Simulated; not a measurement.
# NiSTe: the cell at several levels of theory, part 2 of 2

The system is NiSTe (Janus 2H monolayer), a generated structure that needn't be the ground state.

Plane waves. Earlier steps stand in the parts before.

## Step 3: r2SCAN: cell and atoms

Start: the result of step 2.

Input file input.yaml:

```yaml
crystal:
  lattice:
    - [3.5314365345, 0.0, 0.0]
    - [-1.7657182673, 3.0583137507, 0.0]
    - [0.0, 0.0, 30.2118936808]
  atoms:
    - { symbol: Ni, position: [0.3333333333, 0.6666666667, 0.3046253642] }
    - { symbol: S, position: [0.6666666667, 0.3333333333, 0.338534333] }
    - { symbol: Te, position: [0.6666666667, 0.3333333333, 0.2505280763] }
  periodic: [true, true, false]
kpoints:
  mp_grid: { grid: [12, 12, 1] }
hamiltonian:
  xc: r2scan
scf:
  occupations: { method: fermi_dirac, width: 0.02 }
relax:
  f_tol: 0.005
  cell: {}
output:
  write_density: true
  write_potential: true
  elf: true
  volumetric_format: npy
```

The run is started by

```bash
> dft run input.yaml --threads 4 --pin off --max-ram 5529MiB --backend cpu --events-out ev --progress --plain --runs-dir out
```

The log of the run, shortened:

```text
Warning: RAYON_NUM_THREADS=4 ignored (pool sized by the plan → 4); use --threads N
[...]
Pseudopotentials: kind: paw
Pseudopotential: Ni, paw, valence charge 18, recommended cutoff 500 eV (meta_gga), Ni.paw
Pseudopotential: S, paw, valence charge 6, recommended cutoff 500 eV (meta_gga), S.paw
Pseudopotential: Te, paw, valence charge 16, recommended cutoff 500 eV (meta_gga), Te.paw
Functional definition: r2SCAN
[...]
Crystal: 3 atoms, lattice volume = 326.296 Å³
Basis set: ecut = 500 eV, 8331 PW (Γ), exchange–correlation on 108×108×900 points (64 copies of the dense FFT grid, shifted against one another)
Bands: 24, of which v1, the nominal top of the filled ones, is band 20 counted from 1 (19 counted from 0)
Symmetry: 6 space group operations
Space group: P3m1 (ITA 156), of the structure as read, at distance tolerance 6.9e-5 Å
k-points: 19 of 144 (time reversal used)
[...]
SCF iter   1: F=—  HF=-13745.946768 eV  |F-HF|=—  |Δ(HF+E_count)|=         —  Δρ=1.08e-2  dr2=5.37e-1  dr2_τ=5.37e-2  ethr=1.77e-3  ⟨swp⟩=16.3  Hψ=3664  notcnv=0
[...]
WARN: The output density's exchange-correlation potential varies sharply where the density is thin. Do not read a vacuum level from v_tot or v_xc, or from such a field of the output density. On a cell that repeats whose density bears no net charge and no dipole along the vacuum's axis use [...]
  atom   2  S      0.00000000    -0.00000000     0.00049583
  atom   3  Te     0.00000000     0.00000000     0.00066651
[...]
--- 2D stress c σ (N/m, compression-positive) ---
        0.005034      -0.000000       0.000000
       -0.000000       0.005034       0.000000
        0.000000       0.000000       0.000000
  P = ½ c Tr σ = 0.0050 N/m
--- Band table (eV; the first three rows and the last of 19) ---
[... band rows left out ...]
[...]
  the weakly bound empty levels are not read free of the cell's end (no_gap_told)
--- Relaxed structure (6 steps of the walk, 6 accepted, 1 SCFs on fresh bases) ---
  F+E_penalty+E_count = -13746.01473519 eV   max|allowed force component| = 1.164e-3 eV/Å   (the final SCF, on the basis selected at the relaxed cell)
  cell:  # Å, volume = 327.7282 Å³
    - [3.5391798929846683, 2.8930782354850188e-11, -8.842154213031713e-83]
    - [-1.769589946517389, 3.065019695873348, -2.740426060565538e-83]
    - [-7.564576635678379e-82, -7.074570822888983e-82, 30.2118936808]
  atoms:
    - { symbol: Ni, position: [0.33333333333333337, 0.6666666666666666, 0.30327563478671166] }
    - { symbol: S, position: [0.6666666666666666, 0.3333333333333333, 0.3381435383227534] }
    - { symbol: Te, position: [0.6666666666666666, 0.3333333333333333, 0.2522686003905351] }
```

Wall time 89 s (4 threads of Arm Neoverse V1, shared host); peak memory 1.2 GiB.

The steps:

| step | energy change (meV/atom) | largest force (eV/Å) | area (Å²/atom) |
| --- | --- | --- | --- |
| 1 | 0.0 | 0.3750 | 3.600 |
| 2 | -4.3 | 0.1562 | 3.578 |
| 3 | -4.8 | 0.1030 | 3.583 |
| 4 | -5.3 | 0.0093 | 3.600 |
| 5 | -5.3 | 0.0070 | 3.609 |
| 6 | -5.3 | 0.0012 | 3.616 |
| 7 | -5.3 | 0.0012 | 3.616 |

The table lists every geometry solved, with passes on a fresh basis, whose energies don't compare exactly with the rows above.

```
                       before  after    change
                a (Å)   3.531  3.539   +0.22 %
       area (Å²/atom)   3.600  3.616   +0.44 %
shortest distance (Å)   2.282  2.299   +0.75 %
        thickness (Å)   2.659  2.594  -0.064 Å
```

Density in a lattice plane of the grid's cell (edges 3.54 and 30.21 Å, at 0.333 of the third edge), which holds S and Te.

Ten even steps from ' ' (0.00 e/Å³) to '@' (17.24 e/Å³):
```
            
            
            
            
            
            
            
            
            
            
            
            
            
            
      ::@@::
            
            
            
            
            
```
Columns run along the first of these edges and rows up along the second, over one cell in 6 and 20 even steps from the bottom left corner. Atoms in the plane (fractional): S at (0.67, 0.34), Te at (0.67, 0.25).

ELF in the same plane.

Values, 12 rows by 6 columns:
```
0.00 0.00 0.00 0.00 0.00 0.00
0.00 0.00 0.00 0.00 0.00 0.00
0.00 0.00 0.00 0.00 0.00 0.00
0.00 0.00 0.00 0.00 0.00 0.00
0.00 0.00 0.00 0.00 0.00 0.00
0.00 0.00 0.00 0.00 0.00 0.00
0.01 0.00 0.01 0.07 0.12 0.07
0.64 0.15 0.64 0.79 0.03 0.79
0.58 0.24 0.58 0.22 0.08 0.22
0.02 0.01 0.02 0.12 0.19 0.12
0.00 0.00 0.00 0.00 0.00 0.00
0.00 0.00 0.00 0.00 0.00 0.00
```
Columns run along the first of these edges and rows up along the second, over one cell in 6 and 12 even steps from the bottom left corner. Atoms in the plane (fractional): S at (0.67, 0.34), Te at (0.67, 0.25).

Both are smooth fields of the valence electrons: close to the nuclei they are not physical.

Outside the cores ELF peaks at 0.92 beside S, off the lines to its neighbours, 0.9 Å from S; 0.88 on the S–Ni line, 0.9 Å from S; 0.80 beside Te, off the lines to its neighbours, 1.5 Å from Te.

## Step 4: All levels compared

The summary covers parts 1 to 2.

| level | a (Å) | area (Å²/atom) | SCF geometries |
| --- | --- | --- | --- |
| PBE | 3.531 | 3.600 | 11 |
| r2SCAN | 3.539 | 3.616 | 7 |

What this shows: From the start to the first minimum the area moved by +15.7 %. The area runs from PBE (least) to r2SCAN (most), a spread of 0.4 %, or 0.2 % in length if all axes shared it alike.
